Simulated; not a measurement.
# Nb2B3: a trial structure relaxed

Aim: relax a trial structure of Nb2B3 and see where it ends.

Method: DFT PBE, scalar-relativistic, plane waves, PAW.

### Step 1. The system as given

The structure is hexagonal, space group P6/mmm (No. 191). Conventional cell: a = 4.037 Å, b = 4.037 Å, c = 3.883 Å, α = 90.00°, β = 90.00°, γ = 120.00°. Around Nb (site symmetry -6m2) lie 5 B at 1.94 to 2.33 Å and 3 Nb at 2.33 Å. B (site symmetry -6m2) is surrounded by 2 Nb at 1.94 Å. Around B (site symmetry 6/mmm) lie 6 Nb at 2.33 Å.

Structure file:

```
CELL_PARAMETERS angstrom
4.03750 0.00000 0.00000
-2.01875 3.49657 0.00000
0.00000 0.00000 3.88286
ATOMIC_POSITIONS crystal
Nb 0.33333 0.66667 0.00000
Nb 0.66667 0.33333 0.00000
B 0.33333 0.66667 0.50000
B 0.66667 0.33333 0.50000
B 0.00000 0.00000 0.00000
```

A structure generator made this guess: random cell by space group and Wyckoff sites (P6/mmm, No. 191). Lengths come from tabulated atomic sizes and are only a guess.

### Step 2. Probe: one point on a coarse mesh

The input, input.yaml:

```yaml
crystal:
  lattice:
    - [4.03749669, 0.0, 0.0]
    - [-2.01874835, 3.4965747, 0.0]
    - [0.0, 0.0, 3.8828583]
  atoms:
    - { symbol: Nb, position: [0.33333333, 0.66666667, 0.0] }
    - { symbol: Nb, position: [0.66666667, 0.33333333, 0.0] }
    - { symbol: B, position: [0.33333333, 0.66666667, 0.5] }
    - { symbol: B, position: [0.66666667, 0.33333333, 0.5] }
    - { symbol: B, position: [0.0, 0.0, 0.0] }
basis:
  ecutwfc: 420
kpoints:
  mp_grid: { grid: [6, 6, 4] }
hamiltonian:
  xc: pbe
scf:
  occupations: { method: gaussian, width: 0.1 }
  lower_state_search: "off"
output:
  forces: true
  stress: true
  eigenvalues: true
```

The run is started by

```bash
dft run input.yaml --threads 1 --pin off --max-ram 2560MiB --backend cpu --events-out ev --progress --plain --runs-dir out
```

The program printed (excerpt; [...] marks lines left out):

```text
Warning: RAYON_NUM_THREADS=1 ignored (pool sized by the plan → 1); use --threads N
[...]
Pseudopotentials: kind: paw
Pseudopotential: Nb, paw, valence charge 13, recommended cutoff 420 eV (normal), Nb.paw
Pseudopotential: B, paw, valence charge 3, recommended cutoff 420 eV (normal), B.paw
Functional definition: PBE
[...]
Crystal: 5 atoms, lattice volume = 54.816 Å³
Basis set: ecut = 420 eV, 1081 PW (Γ), exchange–correlation on 54×54×54 points (8 copies of the dense FFT grid, shifted against one another)
Bands: 23, of which v1, the nominal top of the filled ones, is band 18 counted from 1 (17 counted from 0)
Symmetry: 24 space group operations
Space group: P6/mmm (ITA 191), of the structure as read, at distance tolerance 3.8e-5 Å
[...]
SCF converged after 7 iterations
Free energy (F): -9561.222059 eV
[...]
E sigma→0 (E₀):  -9561.211844 eV
Entropy (-TS):   -0.020430 eV (-4.086 meV/atom)
Fermi energy:    16.019389 eV
[...]
--- Forces (eV/Å), atoms counted from 1 ---
  atom   1  Nb     0.00000000    -0.00000000     0.00000000
  atom   2  Nb     0.00000000     0.00000000     0.00000000
  atom   3  B      0.00000000     0.00000000     0.00000000
  atom   4  B     -0.00000000     0.00000000     0.00000000
  atom   5  B      0.00000000     0.00000000     0.00000000
[...]
--- Stress (GPa, compression-positive) ---
       45.091564       0.000000       0.000000
        0.000000      45.091564       0.000000
        0.000000       0.000000     119.963434
  P = ⅓ Tr σ = 70.0489 GPa (700.489 kbar)
--- Band table (eV; the first three rows and the last of 21) ---
[... band rows left out ...]
[...]
```

Wall time 1.5 s (1 thread of AMD EPYC 7R43 (Zen 3), shared host); peak memory 0.36 GiB.

The probe gives pressure 70.0 GPa, largest force 0.00 eV/Å, gap on this mesh none (metal). A guess like this is first relaxed loosely on the coarse mesh.

[end of part 1 of 3]
